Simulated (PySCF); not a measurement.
# C₂H₆FPSi: core binding energies at several levels of theory

How much do the core binding energies of C₂H₆FPSi (`F[C@@H]1C[Si@@H]1P`) depend on the level of theory, and what does each level cost?

Computed with PySCF 2.14.0, with density-fitted response routines of our own, on a single molecule in the gas phase. Atoms count from 0, in the outputs and in this text.

## 1. The molecule as given

11 atoms, charge 0, multiplicity 1; geometry from: GFN2-xTB. The atoms were then displaced at random by about 0.01 Å, so the start is not that level's minimum.

Bonds of the start (Å): F0–C1 1.38, C1–C2 1.52, C2–Si3 1.92, Si3–P4 2.19, Si3–C1 1.91, C1–H5 1.08, C2–H6 1.10, C2–H7 1.05, Si3–H8 1.47, P4–H9 1.39, P4–H10 1.41.

## 2. Relaxing the molecule at PBE0-D3(BJ)/def2-SVP

What the job is given:

```
{"job": {"xc": "PBE0", "basis": "def2-SVP", "d3": "d3bj", "grid": 1, "shake": 0.01, "kind": "geom"}, "charge": 0, "multiplicity": 1}
F      0.105400     1.725630    -1.054710
C     -0.803990     0.741610    -0.744260
C     -0.960370     0.471890     0.745540
Si    -0.079330    -0.942480    -0.198570
P      2.085500    -1.273930    -0.214420
H     -1.708770     0.899730    -1.320280
H     -0.331430     1.118620     1.381970
H     -1.938850     0.401960     1.113180
H     -0.962060    -2.076500    -0.502110
H      2.394550     0.064570    -0.401010
H      2.237460    -1.156940     1.179010
```

The run is started by

```console
> OMP_NUM_THREADS=1 python probes_run.py task.json out
```

The driver reads the jobs from task.json and runs them one after another.

Log:

```text
step   0  E = -809.68793059  max force = 0.044790
step   1  E = -809.69347807  max force = 0.009520
step   2  E = -809.69391366  max force = 0.002820
step   3  E = -809.69404660  max force = 0.001088
step   4  E = -809.69407133  max force = 0.000571
step   5  E = -809.69408351  max force = 0.000380
optimisation converged
```

Run time: 44 s. Hardware: 1 thread of Arm Neoverse N1, shared host; peak memory 0.46 GiB.

Along the way:

| step | energy from step 0 (eV) | largest force component (eV/Å) |
| --- | --- | --- |
| 0 | 0.0000 | 2.3032 |
| 1 | -0.1510 | 0.4895 |
| 2 | -0.1628 | 0.1450 |
| 3 | -0.1664 | 0.0559 |
| 4 | -0.1671 | 0.0294 |
| 5 | -0.1674 | 0.0195 |

Close pairs (by a distance rule), those that changed most:

| bond | before (Å) | after (Å) | change (Å) |
| --- | --- | --- | --- |
| Si3–P4 | 2.190 | 2.246 | +0.056 |
| C2–H7 | 1.048 | 1.096 | +0.048 |
| P4–H9 | 1.386 | 1.429 | +0.042 |
| C2–Si3 | 1.915 | 1.875 | -0.040 |
| C1–Si3 | 1.913 | 1.884 | -0.029 |
| P4–H10 | 1.407 | 1.429 | +0.022 |
| Si3–H8 | 1.469 | 1.485 | +0.017 |
| C1–H5 | 1.084 | 1.098 | +0.014 |

The final coordinates are the input of the step that follows.

| at the end point | value |
| --- | --- |
| point group (found at 0.08 Å tolerance) | C1 |
| rotational constants (GHz, main isotopes) | 4.887, 2.017, 1.638 |
| dipole moment (D) | 1.59 |

## 3. X-ray photoelectron lines: SCAN, X2C

What the job is given:

```
{"job": {"kind": "xps"}, "charge": 0, "multiplicity": 1}
F      0.250901     1.730089    -1.020433
C     -0.717278     0.814927    -0.714464
C     -0.879473     0.512199     0.765386
Si    -0.212422    -0.933406    -0.225871
P      1.991853    -1.362583    -0.263259
H     -1.636393     1.006996    -1.283764
H     -0.164846     1.030754     1.415549
H     -1.899487     0.506018     1.166416
H     -1.131756    -2.054044    -0.550129
H      2.272283     0.024118    -0.461454
H      2.163616    -1.300083     1.153831
```

Method: delta-SCF UKS SCAN, pcX-2 on the ionised atom, pcseg-1 elsewhere, spin-free X2C.

Log:

```text
ground state, core basis on atom 0 (F), 139 functions
  cycle   1  E = -811.74350134  |g| = 5.97e-01
  cycle   2  E = -811.60121413  |g| = 1.05e+00
  cycle   3  E = -811.81019623  |g| = 1.10e-01
  cycle   4  E = -811.81299657  |g| = 4.18e-02
  cycle   5  E = -811.81346867  |g| = 1.14e-02
  cycle   6  E = -811.81350038  |g| = 3.98e-03
  cycle   7  E = -811.81350596  |g| = 1.00e-03
  cycle   8  E = -811.81350751  |g| = 5.50e-04
  cycle   9  E = -811.81350722  |g| = 1.27e-04
  E(ground) = -811.86928314 Eh
hole in F 1s of atom 0
  cycle   1  E = -785.46511987  |g| = 2.58e+00
  cycle   2  E = -784.19454554  |g| = 2.54e+00
  cycle   3  E = -785.58937527  |g| = 1.05e+00
  cycle   4  E = -786.25100948  |g| = 4.60e-01
  cycle   5  E = -786.36071367  |g| = 1.27e-01
  cycle   6  E = -786.36678458  |g| = 6.77e-02
  cycle   7  E = -786.36925522  |g| = 9.24e-03
  cycle   8  E = -786.36929710  |g| = 3.61e-03
  cycle   9  E = -786.36930745  |g| = 8.44e-04
  cycle  10  E = -786.36930723  |g| = 3.22e-04
  E(ion) = -786.43110115 Eh   <S^2> = 0.7574   hole on atom = 1.000   binding energy = 692.208 eV
ground state, core basis on atom 1 (C), 139 functions
  cycle   1  E = -811.77263634  |g| = 8.81e-02
  cycle   2  E = -811.77100603  |g| = 1.21e-01
  cycle   3  E = -811.77326849  |g| = 2.18e-02
  cycle   4  E = -811.77334595  |g| = 5.67e-03
  cycle   5  E = -811.77335484  |g| = 1.37e-03
  cycle   6  E = -811.77335520  |g| = 1.98e-04
  E(ground) = -811.82702154 Eh
hole in C 1s of atom 1
  cycle   1  E = -800.45119491  |g| = 1.51e+00
  cycle   2  E = -797.02966360  |g| = 2.69e+00
  cycle   3  E = -800.53540230  |g| = 9.90e-01
  cycle   4  E = -800.96397413  |g| = 4.53e-01
  cycle   5  E = -801.02090993  |g| = 1.87e-01
  cycle   6  E = -801.03297247  |g| = 5.06e-02
  cycle   7  E = -801.03468945  |g| = 1.49e-02
  cycle   8  E = -801.03481225  |g| = 6.42e-03
  cycle   9  E = -801.03484056  |g| = 2.01e-03
  cycle  10  E = -801.03484249  |g| = 1.05e-03
  cycle  11  E = -801.03484242  |g| = 4.99e-04
  E(ion) = -801.08840281 Eh   <S^2> = 0.7746   hole on atom = 1.000   binding energy = 292.213 eV
ground state, core basis on atom 2 (C), 139 functions
  cycle   1  E = -811.76977878  |g| = 5.76e-02
  cycle   2  E = -811.76972730  |g| = 2.14e-02
  cycle   3  E = -811.76968250  |g| = 2.49e-02
  cycle   4  E = -811.76984060  |g| = 2.73e-03
  cycle   5  E = -811.76984193  |g| = 8.05e-04
  cycle   6  E = -811.76984415  |g| = 1.04e-04
  E(ground) = -811.82405697 Eh
hole in C 1s of atom 2
  cycle   1  E = -800.51753457  |g| = 1.51e+00
  cycle   2  E = -799.47759279  |g| = 2.02e+00
  cycle   3  E = -801.01562320  |g| = 4.33e-01
  cycle   4  E = -801.06284897  |g| = 3.16e-01
  cycle   5  E = -801.10355037  |g| = 7.25e-02
  cycle   6  E = -801.10513748  |g| = 2.32e-02
  cycle   7  E = -801.10545104  |g| = 7.41e-03
  cycle   8  E = -801.10549599  |g| = 2.31e-03
  cycle   9  E = -801.10550017  |g| = 1.17e-03
  cycle  10  E = -801.10550152  |g| = 3.59e-04
  E(ion) = -801.15812666 Eh   <S^2> = 0.7714   hole on atom = 1.000   binding energy = 290.235 eV
ground state, core basis on atom 3 (Si), 150 functions
  cycle   1  E = -811.86365062  |g| = 2.86e-01
  cycle   2  E = -811.86367124  |g| = 3.45e-02
  cycle   3  E = -811.86355011  |g| = 3.31e-02
  cycle   4  E = -811.86378906  |g| = 9.11e-03
  cycle   5  E = -811.86381408  |g| = 1.96e-03
  cycle   6  E = -811.86381500  |g| = 2.29e-04
  E(ground) = -811.87631514 Eh
hole in Si 1s of atom 3
  cycle   1  E = -742.92936843  |g| = 4.35e+00
  cycle   2  E = -742.63142341  |g| = 2.33e+00
  cycle   3  E = -743.12882811  |g| = 1.13e+00
  cycle   4  E = -743.90694184  |g| = 4.31e-01
  cycle   5  E = -743.99080987  |g| = 1.82e-01
  cycle   6  E = -744.00391513  |g| = 5.48e-02
  cycle   7  E = -744.00548602  |g| = 1.20e-02
  cycle   8  E = -744.00559127  |g| = 5.06e-03
  cycle   9  E = -744.00560757  |g| = 2.52e-03
  cycle  10  E = -744.00560985  |g| = 7.63e-04
  cycle  11  E = -744.00561213  |g| = 5.35e-04
  cycle  12  E = -744.00561188  |g| = 2.46e-04
  E(ion) = -744.02610506 Eh   <S^2> = 0.7535   hole on atom = 1.000   binding energy = 1846.298 eV
hole in Si 2p of atom 3
  cycle   1  E = -807.58758388  |g| = 1.24e+00
  cycle   2  E = -807.14303508  |g| = 1.35e+00
  cycle   3  E = -807.80377842  |g| = 4.45e-01
  cycle   4  E = -807.91644915  |g| = 1.50e-01
  cycle   5  E = -807.92294620  |g| = 7.41e-02
  cycle   6  E = -807.92588164  |g| = 1.09e-02
  cycle   7  E = -807.92595658  |g| = 5.13e-03
  cycle   8  E = -807.92597439  |g| = 2.60e-03
  cycle   9  E = -807.92597861  |g| = 6.79e-04
  cycle  10  E = -807.92597969  |g| = 3.62e-04
  E(ion) = -807.94959542 Eh   <S^2> = 0.7524   hole on atom = 1.002   binding energy = 106.851 eV
  2p3/2 = 106.615 eV   2p1/2 = 107.239 eV
ground state, core basis on atom 4 (P), 150 functions
  cycle   1  E = -811.88014854  |g| = 3.41e-01
  cycle   2  E = -811.87989268  |g| = 4.78e-02
  cycle   3  E = -811.87933680  |g| = 6.41e-02
  cycle   4  E = -811.88069958  |g| = 5.32e-03
  cycle   5  E = -811.88070607  |g| = 3.67e-03
  cycle   6  E = -811.88071030  |g| = 4.10e-04
  E(ground) = -811.90462189 Eh
hole in P 1s of atom 4
  cycle   1  E = -731.71461389  |g| = 4.72e+00
  cycle   2  E = -729.51749145  |g| = 2.77e+00
  cycle   3  E = -721.03629063  |g| = 3.37e+00
  cycle   4  E = -732.70775170  |g| = 5.25e-01
  cycle   5  E = -732.73991280  |g| = 5.08e-01
  cycle   6  E = -732.86267941  |g| = 9.63e-02
  cycle   7  E = -732.86632867  |g| = 4.56e-02
  cycle   8  E = -732.86704233  |g| = 1.02e-02
  cycle   9  E = -732.86707783  |g| = 5.14e-03
  cycle  10  E = -732.86709446  |g| = 1.10e-03
  cycle  11  E = -732.86709598  |g| = 4.25e-04
  E(ion) = -732.89134248 Eh   <S^2> = 0.7520   hole on atom = 1.000   binding energy = 2150.061 eV
hole in P 2p of atom 4
  cycle   1  E = -806.45196932  |g| = 1.38e+00
  cycle   2  E = -804.65001573  |g| = 1.85e+00
  cycle   3  E = -806.37326896  |g| = 8.21e-01
  cycle   4  E = -806.83030500  |g| = 1.61e-01
  cycle   5  E = -806.83564803  |g| = 1.31e-01
  cycle   6  E = -806.84382538  |g| = 4.89e-02
  cycle   7  E = -806.84498676  |g| = 1.53e-02
  cycle   8  E = -806.84507286  |g| = 4.79e-03
  cycle   9  E = -806.84508564  |g| = 2.30e-03
  cycle  10  E = -806.84508763  |g| = 5.79e-04
  cycle  11  E = -806.84508946  |g| = 2.92e-04
  E(ion) = -806.87918478 Eh   <S^2> = 0.7536   hole on atom = 1.002   binding energy = 136.749 eV
  2p3/2 = 136.515 eV   2p1/2 = 137.406 eV
```

Wall time 66 s (1 thread of Arm Neoverse N1, shared host); peak memory 0.6 GiB.

The holes in one table. −ε is the ground-state orbital energy:

| hole | stands for | environment | ΔSCF (eV; 2p as the shell's mean) | −ε (eV) | ⟨S²⟩ |
| --- | --- | --- | --- | --- | --- |
| F1s on F0 | F0 | fluorine on an sp3 carbon | 692.21 | 666.6 | 0.757 |
| C1s on C1 | C1 | three-membered-ring carbon bearing a halogen | 292.21 | 275.7 | 0.775 |
| C1s on C2 | C2 | three-membered-ring carbon | 290.23 | 273.8 | 0.771 |
| Si1s on Si3 | Si3 | silicon bonded to 2 C, P, H, in a 3-membered ring | 1846.30 | 1793.6 | 0.753 |
| Si2p on Si3 | Si3 | silicon bonded to 2 C, P, H, in a 3-membered ring | 106.82 | 96.4 | 0.752 |
| P1s on P4 | P4 | phosphorus bonded to Si, 2 H | 2150.06 | 2092.9 | 0.752 |
| P2p on P4 | P4 | phosphorus bonded to Si, 2 H | 136.81 | 125.9 | 0.754 |

With the spin-orbit splitting: Si3 2p3/2 106.62, 2p1/2 107.24 eV; P4 2p3/2 136.52, 2p1/2 137.41 eV. The table gives each 2p level as the mean over the whole 2p shell (two parts 2p3/2, one part 2p1/2), which differs a little from the single hole in the log.

## 4. Core-electron binding energies: B3LYP, X2C

The job, as its differences from that of step 3:

```diff
@@ -1,2 +1,2 @@
-{"job": {"kind": "xps"}, "charge": 0, "multiplicity": 1}
+{"job": {"kind": "xps", "xc": "B3LYP"}, "charge": 0, "multiplicity": 1}
 F      0.250901     1.730089    -1.020433
```

Method: delta-SCF UKS B3LYP, pcX-2 on the ionised atom, pcseg-1 elsewhere, spin-free X2C.

Log:

```text
ground state, core basis on atom 0 (F), 139 functions
  cycle   1  E = -811.85922428  |g| = 5.33e-01
  cycle   2  E = -811.79086931  |g| = 8.33e-01
  cycle   3  E = -811.91210854  |g| = 6.07e-02
  cycle   4  E = -811.91269999  |g| = 2.83e-02
  cycle   5  E = -811.91288121  |g| = 7.67e-03
  cycle   6  E = -811.91289442  |g| = 2.10e-03
  cycle   7  E = -811.91289669  |g| = 5.74e-04
  cycle   8  E = -811.91289561  |g| = 1.67e-04
  E(ground) = -811.91258515 Eh
hole in F 1s of atom 0
  cycle   1  E = -785.57748449  |g| = 2.60e+00
  cycle   2  E = -785.01153049  |g| = 2.37e+00
  cycle   3  E = -786.24829466  |g| = 6.53e-01
  cycle   4  E = -786.40932510  |g| = 3.86e-01
  cycle   5  E = -786.48692689  |g| = 4.59e-02
  cycle   6  E = -786.48763508  |g| = 2.03e-02
  cycle   7  E = -786.48785639  |g| = 4.68e-03
  cycle   8  E = -786.48786698  |g| = 1.55e-03
  cycle   9  E = -786.48786872  |g| = 2.85e-04
  E(ion) = -786.48763564 Eh   <S^2> = 0.7551   hole on atom = 1.000   binding energy = 691.848 eV
ground state, core basis on atom 1 (C), 139 functions
  cycle   1  E = -811.86546979  |g| = 6.84e-02
  cycle   2  E = -811.86458316  |g| = 9.05e-02
  cycle   3  E = -811.86597179  |g| = 1.17e-02
  cycle   4  E = -811.86599459  |g| = 3.75e-03
  cycle   5  E = -811.86599936  |g| = 3.69e-04
  E(ground) = -811.86618956 Eh
hole in C 1s of atom 1
  cycle   1  E = -800.55001232  |g| = 1.52e+00
  cycle   2  E = -797.36638840  |g| = 2.66e+00
  cycle   3  E = -800.80386816  |g| = 7.99e-01
  cycle   4  E = -801.07808374  |g| = 3.82e-01
  cycle   5  E = -801.12140920  |g| = 1.30e-01
  cycle   6  E = -801.12722705  |g| = 3.03e-02
  cycle   7  E = -801.12777357  |g| = 8.32e-03
  cycle   8  E = -801.12781488  |g| = 3.25e-03
  cycle   9  E = -801.12782227  |g| = 8.24e-04
  cycle  10  E = -801.12782291  |g| = 4.13e-04
  E(ion) = -801.12789252 Eh   <S^2> = 0.7626   hole on atom = 1.000   binding energy = 292.204 eV
ground state, core basis on atom 2 (C), 139 functions
  cycle   1  E = -811.86329138  |g| = 4.40e-02
  cycle   2  E = -811.86324197  |g| = 2.37e-02
  cycle   3  E = -811.86329958  |g| = 1.72e-02
  cycle   4  E = -811.86336412  |g| = 1.25e-03
  cycle   5  E = -811.86336317  |g| = 3.98e-04
  E(ground) = -811.86331720 Eh
hole in C 1s of atom 2
  cycle   1  E = -800.61672158  |g| = 1.52e+00
  cycle   2  E = -799.84515509  |g| = 1.91e+00
  cycle   3  E = -801.14981062  |g| = 3.24e-01
  cycle   4  E = -801.18110090  |g| = 2.00e-01
  cycle   5  E = -801.19610839  |g| = 4.11e-02
  cycle   6  E = -801.19668119  |g| = 1.05e-02
  cycle   7  E = -801.19675349  |g| = 2.24e-03
  cycle   8  E = -801.19675844  |g| = 9.92e-04
  cycle   9  E = -801.19676073  |g| = 4.70e-04
  E(ion) = -801.19666405 Eh   <S^2> = 0.7614   hole on atom = 1.000   binding energy = 290.254 eV
ground state, core basis on atom 3 (Si), 150 functions
  cycle   1  E = -811.92910163  |g| = 1.63e-01
  cycle   2  E = -811.92913723  |g| = 3.63e-02
  cycle   3  E = -811.92913005  |g| = 2.76e-02
  cycle   4  E = -811.92928627  |g| = 7.29e-03
  cycle   5  E = -811.92930241  |g| = 1.33e-03
  cycle   6  E = -811.92930296  |g| = 1.37e-04
  E(ground) = -811.92937180 Eh
hole in Si 1s of atom 3
  cycle   1  E = -743.03398501  |g| = 4.39e+00
  cycle   2  E = -743.03641277  |g| = 2.19e+00
  cycle   3  E = -743.60333677  |g| = 9.14e-01
  cycle   4  E = -744.05775249  |g| = 3.61e-01
  cycle   5  E = -744.12420782  |g| = 1.15e-01
  cycle   6  E = -744.12995322  |g| = 2.72e-02
  cycle   7  E = -744.13035197  |g| = 4.77e-03
  cycle   8  E = -744.13036576  |g| = 1.96e-03
  cycle   9  E = -744.13036900  |g| = 6.49e-04
  cycle  10  E = -744.13036755  |g| = 2.19e-04
  E(ion) = -744.13040208 Eh   <S^2> = 0.7523   hole on atom = 1.000   binding energy = 1844.904 eV
hole in Si 2p of atom 3
  cycle   1  E = -807.66141925  |g| = 1.24e+00
  cycle   2  E = -807.43615301  |g| = 1.20e+00
  cycle   3  E = -807.94566546  |g| = 3.13e-01
  cycle   4  E = -808.00030364  |g| = 1.09e-01
  cycle   5  E = -808.00448733  |g| = 4.53e-02
  cycle   6  E = -808.00558698  |g| = 4.20e-03
  cycle   7  E = -808.00559960  |g| = 1.51e-03
  cycle   8  E = -808.00560130  |g| = 8.45e-04
  cycle   9  E = -808.00560166  |g| = 2.68e-04
  E(ion) = -808.00562008 Eh   <S^2> = 0.7527   hole on atom = 1.002   binding energy = 106.771 eV
  2p3/2 = 106.549 eV   2p1/2 = 107.168 eV
ground state, core basis on atom 4 (P), 150 functions
  cycle   1  E = -811.95549434  |g| = 1.93e-01
  cycle   2  E = -811.95555029  |g| = 3.78e-02
  cycle   3  E = -811.95549124  |g| = 3.14e-02
  cycle   4  E = -811.95573548  |g| = 9.86e-03
  cycle   5  E = -811.95575999  |g| = 1.47e-03
  cycle   6  E = -811.95576072  |g| = 2.72e-04
  E(ground) = -811.95572530 Eh
hole in P 1s of atom 4
  cycle   1  E = -731.86078839  |g| = 4.76e+00
  cycle   2  E = -730.99673352  |g| = 2.45e+00
  cycle   3  E = -729.04984121  |g| = 2.08e+00
  cycle   4  E = -732.93577319  |g| = 3.48e-01
  cycle   5  E = -732.96683984  |g| = 2.73e-01
  cycle   6  E = -733.00526587  |g| = 3.93e-02
  cycle   7  E = -733.00607779  |g| = 1.44e-02
  cycle   8  E = -733.00618835  |g| = 3.83e-03
  cycle   9  E = -733.00619305  |g| = 1.93e-03
  cycle  10  E = -733.00619449  |g| = 5.09e-04
  cycle  11  E = -733.00619535  |g| = 1.75e-04
  E(ion) = -733.00620024 Eh   <S^2> = 0.7518   hole on atom = 1.000   binding energy = 2148.326 eV
hole in P 2p of atom 4
  cycle   1  E = -806.55280807  |g| = 1.37e+00
  cycle   2  E = -806.00162952  |g| = 1.41e+00
  cycle   3  E = -806.77664624  |g| = 4.87e-01
  cycle   4  E = -806.92380645  |g| = 1.51e-01
  cycle   5  E = -806.93350466  |g| = 7.61e-02
  cycle   6  E = -806.93644271  |g| = 1.99e-02
  cycle   7  E = -806.93662952  |g| = 5.52e-03
  cycle   8  E = -806.93664259  |g| = 1.78e-03
  cycle   9  E = -806.93664420  |g| = 4.58e-04
  E(ion) = -806.93664825 Eh   <S^2> = 0.7524   hole on atom = 1.002   binding energy = 136.576 eV
  2p3/2 = 136.341 eV   2p1/2 = 137.226 eV
```

Wall time 82 s (1 thread of Arm Neoverse N1, shared host); peak memory 0.65 GiB.

Binding energies by hole, beside the orbital energy of the ground state; the difference holds orbital relaxation and, for a density functional, its self-interaction error:

| hole | stands for | environment | ΔSCF (eV; 2p as the shell's mean) | −ε (eV) | ⟨S²⟩ |
| --- | --- | --- | --- | --- | --- |
| F1s on F0 | F0 | fluorine on an sp3 carbon | 691.85 | 671.9 | 0.755 |
| C1s on C1 | C1 | three-membered-ring carbon bearing a halogen | 292.20 | 279.0 | 0.763 |
| C1s on C2 | C2 | three-membered-ring carbon | 290.25 | 277.1 | 0.761 |
| Si1s on Si3 | Si3 | silicon bonded to 2 C, P, H, in a 3-membered ring | 1844.90 | 1803.1 | 0.752 |
| Si2p on Si3 | Si3 | silicon bonded to 2 C, P, H, in a 3-membered ring | 106.76 | 99.0 | 0.753 |
| P1s on P4 | P4 | phosphorus bonded to Si, 2 H | 2148.33 | 2102.4 | 0.752 |
| P2p on P4 | P4 | phosphorus bonded to Si, 2 H | 136.64 | 128.1 | 0.752 |

With the spin-orbit splitting: Si3 2p3/2 106.55, 2p1/2 107.17 eV; P4 2p3/2 136.34, 2p1/2 137.23 eV. The table gives each 2p level as the mean over the whole 2p shell (two parts 2p3/2, one part 2p1/2), which differs a little from the single hole in the log.

[end of part 1 of 4]
